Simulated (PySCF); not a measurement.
# [TaS2]-: singlet, from a linear start

The task is one start of a wider search on [TaS2]-: the singlet, from a linear start. It is relaxed, tested by its Hessian and followed downhill if it is a saddle.

Program: PySCF 2.14.0. Level of theory: PBE0, basis Ta def2-TZVPD with ECP60, S def2-TZVPD, scalar-relativistic core potentials, no spin–orbit coupling, density fitting. These are calculated values, not measurements.

### Step 1. The starting structure

3 atoms, charge -1, spin multiplicity 1.

Bond lengths: Ta1–S2 2.200 Å, Ta1–S3 2.200 Å. Angles: S2–Ta1–S3 180.0°.

```xyz
3
charge -1 multiplicity 1
Ta    0.0000    0.0000    0.0000
S     0.0000    0.0000    2.2000
S     0.0000    0.0000   -2.2000
```

### Step 2. Finding the electronic state

The steps below are one call of a driver around PySCF. For each, scf.py gives the equivalent set-up of the SCF; relaxations use the driver's own optimiser. After this first run the driver tries any further starts and a stability analysis.

scf.py reads:

```python
from pyscf import gto, scf, dft
mol = gto.M(atom='''
Ta     0.000000     0.000000     0.000000
S      0.000000     0.000000     2.200000
S      0.000000     0.000000    -2.200000''',
    basis={'Ta': 'def2-TZVPD', 'S': 'def2-TZVPD'},
    ecp={'Ta': 'def2-TZVPD'},
    charge=-1, spin=0)
mf = dft.RKS(mol, xc='PBE0')
mf.grids.atom_grid = (50, 194)
aux = {'Ta': 'def2-universal-JKFIT', 'S': 'def2-universal-JKFIT'}
mf = mf.density_fit(auxbasis=aux)
mf.conv_tol = 1e-08
mf.diis_space = 10
mf.max_cycle = 60
mf.init_guess = 'minao'
mf.verbose = 4
mf.kernel()
```

On the command line:

```
> OMP_NUM_THREADS=4 python axn.py task.json out
```

The log of the run:

```text
init E= -833.411048885967
  HOMO = -0.402341759900752  LUMO = -0.374101596329525  gap/eV = 0.76845
cycle= 1 E= -852.968702343099  delta_E= -19.6  |g|= 0.875  |ddm|= 10.2
  HOMO = 0.101158752025214  LUMO = 0.135902823296314  gap/eV = 0.94543
cycle= 2 E= -852.326191344454  delta_E= 0.643  |g|= 1.52  |ddm|= 31.2
  HOMO = -0.066003314273966  LUMO = 0.00450767227657146  gap/eV = 1.91870
cycle= 3 E= -853.185053615541  delta_E= -0.859  |g|= 0.35  |ddm|= 30.5
  HOMO = -0.0703919020766827  LUMO = 0.0266114415187329  gap/eV = 2.63960
cycle= 4 E= -853.219339726452  delta_E= -0.0343  |g|= 0.13  |ddm|= 0.482
  HOMO = -0.0655697650151384  LUMO = 0.0339004137419637  gap/eV = 2.70672
cycle= 5 E= -853.223544275094  delta_E= -0.0042  |g|= 0.0141  |ddm|= 0.169
  HOMO = -0.0662547270037272  LUMO = 0.0338233435473485  gap/eV = 2.72326
cycle= 6 E= -853.223609369802  delta_E= -6.51e-05  |g|= 0.00307  |ddm|= 0.066
  HOMO = -0.0667566142477671  LUMO = 0.0331533941855885  gap/eV = 2.71869
cycle= 7 E= -853.223612671143  delta_E= -3.3e-06  |g|= 0.000642  |ddm|= 0.0171
  HOMO = -0.0668197505482175  LUMO = 0.0331147196211341  gap/eV = 2.71936
cycle= 8 E= -853.22361283165  delta_E= -1.61e-07  |g|= 0.000201  |ddm|= 0.00527
  HOMO = -0.066829595920047  LUMO = 0.0331080329491401  gap/eV = 2.71944
cycle= 9 E= -853.223612847458  delta_E= -1.58e-08  |g|= 8.47e-06  |ddm|= 0.00126
  HOMO = -0.0668301854262593  LUMO = 0.0331083506467378  gap/eV = 2.71947
cycle= 10 E= -853.223612847494  delta_E= -3.66e-11  |g|= 1.12e-06  |ddm|= 5.75e-05
  HOMO = -0.0668300789908486  LUMO = 0.0331085578667549  gap/eV = 2.71947
Extra cycle  E= -853.223612847495  delta_E= -4.55e-13  |g|= 2.48e-06  |ddm|= 1.28e-05
converged SCF energy = -853.223612847495
```

This step, with its further starts and checks, needed 9.8 s of wall time on 4 threads, shared host.

Energies from each starting density:

| start | energy (Eh) |
| --- | --- |
| the minimal-basis guess | -853.223613 |
| a thermally smeared density | -853.223613 |
| a smeared PBE density | -853.223613 |

The test of internal stability and the other starts found no lower closed-shell solution.

### Step 3. Relaxation: linear start, singlet

The program finds D∞h symmetry in the start, which this walk keeps.

Edit scf.py of step 2 so:

```diff
@@ -16 +15,0 @@
-mf.init_guess = 'minao'
```

Steps of the walk:

| step | energy (Eh) | change (kJ/mol) | largest symmetric gradient (Eh/bohr) |
| --- | --- | --- | --- |
| 0 | -853.223613 | 0.00 | 0.01672 |
| 1 | -853.224565 | -2.50 | 0.00027 |
| 2 | -853.224565 | -2.50 | 0.00002 |

The walk took 5.8 s.

End point (D∞h, 2 steps, 2.5 kJ/mol gained): Ta–S 2.231 Å (×2); S–Ta–S 180.0°.

### Step 4. Is it a minimum? Harmonic modes

The point is checked on the finer grid, and tightened if its gradient asks for it. The Hessian and the dipole derivatives come from central differences of analytic gradients, with steps of 0.02 bohr.

Edit scf.py of step 3 so:

```diff
@@ -3,3 +3,3 @@
-Ta     0.000000     0.000000     0.000000
-S      0.000000     0.000000     2.200000
-S      0.000000     0.000000    -2.200000''',
+Ta     0.000000     0.000000    -0.000000
+S      0.000000    -0.000000     2.230534
+S     -0.000000    -0.000000    -2.230534''',
@@ -10 +10 @@
-mf.grids.atom_grid = (50, 194)
+mf.grids.atom_grid = (75, 302)
@@ -13 +13 @@
-mf.conv_tol = 1e-08
+mf.conv_tol = 1e-10
```

The driver hands on the density of the step before, so the log starts near convergence.

Log of the central SCF (cycles and frontier levels):

```text
init E= -853.224642421319
  HOMO = -0.0688313016385258  LUMO = 0.0299718500897985  gap/eV = 2.68857
cycle= 1 E= -853.224642421315  delta_E= 4.09e-12  |g|= 2.16e-06  |ddm|= 3.39e-06
  HOMO = -0.0688306769645645  LUMO = 0.0299726795369107  gap/eV = 2.68858
Extra cycle  E= -853.224642421307  delta_E= 7.96e-12  |g|= 5.81e-06  |ddm|= 1.01e-05
converged SCF energy = -853.224642421307
```

The whole step took 18 s.

Geometry: D∞h; Ta–S 2.231 Å (×2); S–Ta–S 180.0°.

Modes, for the most abundant isotopes:

```tsv
symmetry	ω (cm⁻¹)	IR (km/mol)	μ (u)
πu	120i	18.0	40.73
σu+	469	268	40.73
σg+	474	0.0	31.97
```

2 modes are imaginary, the largest at 120i cm⁻¹: a saddle point, not a minimum.

Constants and moments:

```
Dipole moment about the centre of mass                          : 0.00 D
Highest occupied level                                          : -1.87 eV
Lowest empty level                                              : 0.82 eV
Rotational constants                                            : 0.05299 cm⁻¹
Zero-point energy (real modes)                                  : 5.6 kJ/mol
Principal polarisabilities                                      : 101.7, 101.7, 179.9 bohr³
Principal traceless quadrupole moments about the centre of mass : -27.75, 13.87, 13.87 D Å
```

Charges (e) and bond orders:

```tsv
atom	Mulliken	Löwdin	polar tensor	Mayer order to Ta1
Ta1	0.01	0.24	0.90	–
S2,3	-0.50	-0.62	-0.95	1.57
```

Mulliken populations on Ta1 (outside its core potential): s 3.91, p 6.42, d 2.61, f 0.06.

### Step 5. Leaving the saddle point

The start is the last point, displaced along its most imaginary mode.

The program finds C2v symmetry in the start, which this walk keeps. The walk stops when the largest gradient is under 0.0003 Eh/bohr and the energy has settled too.

Edit scf.py of step 4 so:

```diff
@@ -3,3 +3,3 @@
-Ta     0.000000     0.000000    -0.000000
-S      0.000000    -0.000000     2.230534
-S     -0.000000    -0.000000    -2.230534''',
+Ta    -0.001857    -0.088327    -0.000000
+S      0.005255     0.249945     2.230534
+S      0.005255     0.249945    -2.230534''',
@@ -10 +10 @@
-mf.grids.atom_grid = (75, 302)
+mf.grids.atom_grid = (50, 194)
@@ -13 +13 @@
-mf.conv_tol = 1e-10
+mf.conv_tol = 1e-08
```

The optimiser's trace:

| step | energy (Eh) | change (kJ/mol) | largest symmetric gradient (Eh/bohr) |
| --- | --- | --- | --- |
| 0 | -853.228446 | 0.00 | 0.01607 |
| 1 | -853.232207 | -9.87 | 0.01416 |
| 2 | -853.245977 | -46.03 | 0.00924 |
| 3 | -853.248734 | -53.27 | 0.01435 |
| 4 | -853.250355 | -57.52 | 0.01483 |
| 5 | -853.251362 | -60.16 | 0.00741 |
| 6 | -853.251648 | -60.92 | 0.00107 |
| 7 | -853.251652 | -60.93 | 0.00015 |
| 8 | -853.251652 | -60.93 | 0.00000 |

The walk took 22 s.

Positions (Å) and forces (eV/Å) along the way:

```
step 0
Ta  -0.002  -0.088   0.000  -0.010  -0.407   0.000
S    0.005   0.250   2.231   0.005   0.204  -0.826
S    0.005   0.250  -2.231   0.005   0.204   0.826
step 1
Ta  -0.003  -0.152   0.000  -0.016  -0.728   0.000
S    0.006   0.282   2.186   0.008   0.364  -0.282
S    0.006   0.282  -2.186   0.008   0.364   0.282
step 4
Ta  -0.012  -0.587   0.000   0.009   0.704   0.000
S    0.011   0.499   1.935  -0.005  -0.352  -0.763
S    0.011   0.499  -1.935  -0.005  -0.352   0.763
step 8
Ta  -0.013  -0.616   0.000  -0.008   0.000  -0.001
S    0.011   0.514   1.869   0.004   0.000   0.000
S    0.011   0.514  -1.869   0.004   0.000   0.000
```

End point (C2v, 8 steps, 60.9 kJ/mol gained): Ta–S 2.184 Å (×2); S–Ta–S 117.7°.

### Step 6. Frequencies

As before: finer grid, then central differences.

Edit scf.py of step 5 so:

```diff
@@ -3,3 +3,3 @@
-Ta    -0.001857    -0.088327    -0.000000
-S      0.005255     0.249945     2.230534
-S      0.005255     0.249945    -2.230534''',
+Ta    -0.006241    -0.296864    -0.000000
+S      0.017569     0.835647     1.867170
+S      0.017569     0.835647    -1.867170''',
@@ -10 +10 @@
-mf.grids.atom_grid = (50, 194)
+mf.grids.atom_grid = (75, 302)
@@ -13 +13 @@
-mf.conv_tol = 1e-08
+mf.conv_tol = 1e-10
```

Log of the central SCF (cycles and frontier levels):

```text
init E= -853.251818435921
  HOMO = -0.0338489769989515  LUMO = 0.0622536359402548  gap/eV = 2.61509
cycle= 1 E= -853.251818435836  delta_E= 8.52e-11  |g|= 1.83e-05  |ddm|= 2.74e-05
  HOMO = -0.0338503656264306  LUMO = 0.0622520803321036  gap/eV = 2.61508
cycle= 2 E= -853.251818435427  delta_E= 4.08e-10  |g|= 3.96e-05  |ddm|= 5.91e-05
  HOMO = -0.0338490051411582  LUMO = 0.0622535645762813  gap/eV = 2.61508
cycle= 3 E= -853.251818435935  delta_E= -5.07e-10  |g|= 6.06e-06  |ddm|= 4.38e-05
  HOMO = -0.0338493475540712  LUMO = 0.0622531921004138  gap/eV = 2.61508
cycle= 4 E= -853.251818435945  delta_E= -1.03e-11  |g|= 3.94e-07  |ddm|= 7.56e-06
  HOMO = -0.033849274453735  LUMO = 0.0622532674807966  gap/eV = 2.61508
Extra cycle  E= -853.251818435948  delta_E= -2.84e-12  |g|= 8.12e-07  |ddm|= 1.51e-06
converged SCF energy = -853.251818435948
```

The whole step needed 28 s of wall time on 4 threads, shared host.

Geometry: C2v; Ta–S 2.184 Å (×2); S–Ta–S 117.5°.

Harmonic modes (main isotopes):

```csv
symmetry,ω (cm⁻¹),IR (km/mol),μ (u)
a1,129,0.6,36.89
b2,492,143,38.47
a1,510,22.6,34.82
```

No imaginary mode, so this is a minimum.

Properties at this point:

* Dipole moment about the centre of mass: 2.56 D
* Highest occupied level: -0.92 eV
* Lowest empty level: 1.69 eV
* Rotational constants: 0.2781, 0.07562, 0.05945 cm⁻¹
* Zero-point energy: 6.8 kJ/mol
* Principal polarisabilities: 128.6, 142.9, 157.0 bohr³
* Principal traceless quadrupole moments about the centre of mass: -12.99, 4.76, 8.23 D Å
* Entropy at 298.15 K and 1 bar: 301.1 J/(mol K)
* Heat capacity Cp at 298.15 K: 51.8 J/(mol K)
* Enthalpy at 298.15 K above 0 K: 12.88 kJ/mol
* Rotational symmetry number: 2

Populations by atom (charges in e):

```tsv
atom	Mulliken	Löwdin	polar tensor	Mayer order to Ta1
Ta1	-0.10	-0.08	0.49	–
S2,3	-0.45	-0.46	-0.74	1.79
```

Outer orbital energies (eV). occupied: -13.47, -4.59, -4.03, -3.64, -3.44, -3.13, -2.46, -0.92; empty: 1.69, 1.74, 3.03, 3.04.

Mulliken populations on Ta1 (outside its core potential): s 3.77, p 6.35, d 2.93, f 0.05.

### Step 7. A spin-polarised start

A stability analysis found the closed shell of the lowest minimum unstable towards spin polarisation, so the unrestricted solution is followed.

The program finds C2v symmetry in the start, which may break. Threshold on the gradient: 0.0003 Eh/bohr, with a further test on the energy change.

Edit scf.py of step 6 so:

```diff
@@ -3,3 +3,3 @@
-Ta    -0.006241    -0.296864    -0.000000
-S      0.017569     0.835647     1.867170
-S      0.017569     0.835647    -1.867170''',
+Ta    -0.006217    -0.295712    -0.000000
+S      0.017593     0.836800     1.867170
+S      0.017593     0.836800    -1.867170''',
@@ -9,2 +9,2 @@
-mf = dft.RKS(mol, xc='PBE0')
-mf.grids.atom_grid = (75, 302)
+mf = dft.UKS(mol, xc='PBE0')
+mf.grids.atom_grid = (50, 194)
@@ -13 +13 @@
-mf.conv_tol = 1e-10
+mf.conv_tol = 1e-08
```

The optimiser's trace:

| step | energy (Eh) | change (kJ/mol) | largest gradient (Eh/bohr) |
| --- | --- | --- | --- |
| 0 | -853.257666 | 0.00 | 0.00508 |
| 1 | -853.257811 | -0.38 | 0.00121 |
| 2 | -853.257863 | -0.52 | 0.00139 |
| 3 | -853.257877 | -0.55 | 0.00059 |
| 4 | -853.257878 | -0.55 | 0.00009 |

The walk took 14 s.

Geometry (Å) and forces (eV/Å) at some steps:

```
step 0
Ta  -0.006  -0.296   0.000  -0.012  -0.188   0.000
S    0.018   0.837   1.867   0.006   0.094   0.262
S    0.018   0.837  -1.867   0.006   0.094  -0.261
step 1
Ta  -0.006  -0.293   0.000  -0.007   0.039   0.000
S    0.018   0.835   1.881   0.004  -0.019   0.062
S    0.018   0.835  -1.881   0.004  -0.020  -0.062
step 2
Ta  -0.006  -0.283   0.000  -0.006   0.071   0.000
S    0.017   0.830   1.893   0.003  -0.036  -0.013
S    0.017   0.830  -1.893   0.003  -0.036   0.013
step 3
Ta  -0.006  -0.275   0.000  -0.006   0.030   0.001
S    0.017   0.827   1.901   0.003  -0.015  -0.017
S    0.017   0.827  -1.901   0.003  -0.015   0.016
step 4
Ta  -0.006  -0.274   0.000  -0.007   0.005  -0.002
S    0.017   0.826   1.901   0.004  -0.002  -0.003
S    0.017   0.826  -1.901   0.003  -0.003   0.005
```

After 4 steps and 0.6 kJ/mol it ends at C2v: Ta–S 2.196 Å (×2); S–Ta–S 119.9°.

### Step 8. Is it a minimum? Harmonic modes

As before: finer grid, then central differences.

Edit scf.py of step 7 so:

```diff
@@ -3,3 +3,3 @@
-Ta    -0.006217    -0.295712    -0.000000
-S      0.017593     0.836800     1.867170
-S      0.017593     0.836800    -1.867170''',
+Ta    -0.006092    -0.289756    -0.000001
+S      0.017105     0.813578     1.898574
+S      0.017105     0.813587    -1.898570''',
@@ -10 +10 @@
-mf.grids.atom_grid = (50, 194)
+mf.grids.atom_grid = (75, 302)
@@ -13 +13 @@
-mf.conv_tol = 1e-08
+mf.conv_tol = 1e-10
```

SCF at the final geometry:

```text
init E= -853.258028363276
[... the frontier-level lines of each cycle are left out ...]
cycle= 1 E= -853.258028363274  delta_E= 1.48e-12  |g|= 8.81e-06  |ddm|= 1.87e-05
Extra cycle  E= -853.258028363121  delta_E= 1.54e-10  |g|= 1.91e-05  |ddm|= 2.94e-05
converged SCF energy = -853.258028363121  <S^2> = 0.69119434  2S+1 = 1.9403034
```

The whole step took 53 s.

Geometry: C2v; Ta–S 2.196 Å (×2); S–Ta–S 119.7°.

Modes, for the most abundant isotopes:

| ω (cm⁻¹) | IR (km/mol) | μ (u) |
| --- | --- | --- |
| 121 | 0.7 | 36.97 |
| 485 | 163 | 38.61 |
| 496 | 30.8 | 34.74 |

Every mode is real; the point is a minimum.

Here the density breaks the symmetry of the frame, and no labels are given.

Properties at this point:

- Dipole moment about the centre of mass: 3.06 D
- Highest occupied level: -1.20 eV
- Lowest empty level: 1.86 eV
- Rotational constants: 0.293, 0.07314, 0.05853 cm⁻¹
- Zero-point energy: 6.6 kJ/mol
- Principal polarisabilities: 134.0, 142.6, 153.7 bohr³
- Principal traceless quadrupole moments about the centre of mass: -15.36, 6.32, 9.05 D Å
- Entropy at 298.15 K and 1 bar: 301.8 J/(mol K)
- Heat capacity Cp at 298.15 K: 52.0 J/(mol K)
- Enthalpy at 298.15 K above 0 K: 12.95 kJ/mol
- Rotational symmetry number: 2
- Spin squared ⟨S²⟩: 0.691

Populations by atom (charges in e):

| atom | Mulliken | Löwdin | polar tensor | spin (Mulliken) | Mayer order to Ta1 |
| --- | --- | --- | --- | --- | --- |
| Ta1 | 0.04 | -0.08 | 0.62 | 0.00 | – |
| S2,3 | -0.52 | -0.46 | -0.81 | 0.00 | 1.82 |

Mulliken populations on Ta1 (outside its core potential): s 3.45, p 6.43, d 3.03, f 0.05.

### Step 9. The points found, side by side

| spin | group | bonds | imaginary modes (cm⁻¹) | ΔE (kJ/mol) | with zero-point energy |
| --- | --- | --- | --- | --- | --- |
| broken-symmetry (Ms = 0) | C2v (density of lower symmetry) | Ta–S 2.196 Å (×2) | none | 0.0 | 0.0 |
| singlet | C2v | Ta–S 2.184 Å (×2) | none | 16.3 | 16.5 |
| singlet | D∞h | Ta–S 2.231 Å (×2) | 120i, 120i | 87.7 | – |

### Step 10. Fields at the lowest minimum

The plane holds Ta1 at (0.00, 0.00), S2 at (2.20, 0.00), S3 at (-1.09, 1.91) Å. Columns run from x = -3.15 to 4.35 Å, rows from y = 4.35 (top) to -1.95 Å, in steps of 0.3 Å. Electrons inside core potentials are absent.

Density (cut at 5 e/Å³):

Ten steps from '0' (0.000 e/Å³) to '9' (5.000 e/Å³), finer at the low end (step k begins (100^(k/10) - 1)/99 of the way up):
```
00000000000000000000000000
00000000000000000000000000
00000000000000000000000000
00001112111000000000000000
00012233321100000000000000
00123455543110000000000000
00134667654210000000000000
00235689865321000000000000
01245799975321000000000000
01235799975421111111100000
00135677765432222222210000
00124566665543334444321000
00112345677764455666532100
00012234699996566787643100
00001224892197667999653100
00000124892298667999653100
00000113699996567787643100
00000112467765455666532100
00000011234433334444321000
00000011122221222332210000
00000001111111111111100000
00000000000000000000000000
```

ELF (0 where the density is under 0.005 e/Å³):

Ten even steps from '0' (0.00) to '9' (0.92):
```
00000000000000000000000000
00001233321000000000000000
00023566653200000000000000
00246788876420000000000000
01468999987531000000000000
13579999998742000000000000
14689975898752000000000000
24789615079752000011100000
25799197648852001233321000
35789349169752123566653200
35789831588521256788876420
24688998863211378899987630
23567886346631488889998742
12345532588983487012999852
01122212890086482883799852
00111002890096482883699752
00011001688995487112998741
00111100147862389889997531
00022321112211378999876420
00034554210000367888764210
00046776531101246676542100
00006788753111123454321000
```

Lowest empty orbital at 1.86 eV (sign arbitrary; one member if degenerate):

Ten even steps from '0' (-0.65 Å^-3/2) to '9' (0.16 Å^-3/2):
```
77777788888888888888888888
77777788888888888888888888
77777778888888888888888888
77777778888888888888888888
77777778888888888888888888
77777778888888888888888888
77777778888888888888888888
77776678888887788888888888
77776686888877778888888888
77776677887777778888888888
77777778887666778888888888
77777788875445678888888888
77777788874114678888888877
77777778884003678888877777
77777777898635788768777777
77777666567888888897677777
77776654323688888776677777
77766654212478887766677777
77766654323467777777777777
77766655444566777777777777
77766655555566777777777777
77776666555666777777777777
```

Values on the line from Ta1 (at 0) through S2 (at 2.196 Å):

| distance (Å) | density (e/Å³) | ELF | electrostatic potential (V) | spin density (e/Å³) |
| --- | --- | --- | --- | --- |
| -0.77 | 2 | 0.802 | 38 | -7.26e-05 |
| 0.88 | 1.26 | 0.384 | 24.3 | -5.69e-05 |
| 1.10 | 0.914 | 0.483 | 11.6 | -1.55e-05 |
| 1.32 | 1.11 | 0.777 | 13 | 4.95e-06 |
| 1.54 | 1.44 | 0.555 | 32.9 | 1.8e-05 |
| 1.76 | 2.93 | 0.104 | 93.8 | 1.19e-05 |
| 1.98 | 51.1 | 0.863 | 356 | 2.13e-05 |
| 2.31 | 166 | 0.339 | 1.14e+03 | 4.64e-05 |
| 2.53 | 11.1 | 0.633 | 168 | -1.38e-06 |
| 2.75 | 1.51 | 0.157 | 55.3 | -1.62e-06 |
| 2.96 | 0.96 | 0.845 | 18 | -3.02e-07 |
| 3.18 | 0.516 | 0.9 | 3.65 | 5.1e-07 |
| 3.40 | 0.247 | 0.866 | -1.87 | 7.32e-07 |

Making the fields needed 1.2 s of wall time on 4 threads, shared host.

### Step 11. Outcome

| quantity | value |
| --- | --- |
| minimum | broken-symmetry (Ms = 0), C2v |
| geometry | Ta–S 2.196 Å (×2); S–Ta–S 119.7° |
| wavenumbers (cm⁻¹) | 121, 485, 496 |
| dipole moment (centre of mass) | 3.06 D |
| highest occupied, lowest empty level (either spin) | -1.20, 1.86 eV |
| polar-tensor charge of Ta1 | +0.62 e |
| zero-point energy | 6.6 kJ/mol |
| entropy at 298.15 K | 301.8 J/(mol K) |
| ⟨S²⟩ | 0.691 |

In words: From D∞h at the start the molecule goes to a C2v minimum, after a stop at a second-order saddle point 87.7 kJ/mol higher, from which it was pushed off along an imaginary mode. The determinant is spin-contaminated (⟨S²⟩ = 0.69 against 0.00), so it is no pure spin state. The strongest infrared band lies at 485 cm⁻¹ (stretch). Other starts or spin states, not run here, may lie lower. The determinant is spin-contaminated (⟨S²⟩ = 0.69, pure value 0.00). The SCF density has lower symmetry than the nuclear frame. With an element this heavy the missing spin–orbit coupling can shift these numbers.

The search up to here took 2.6 min.
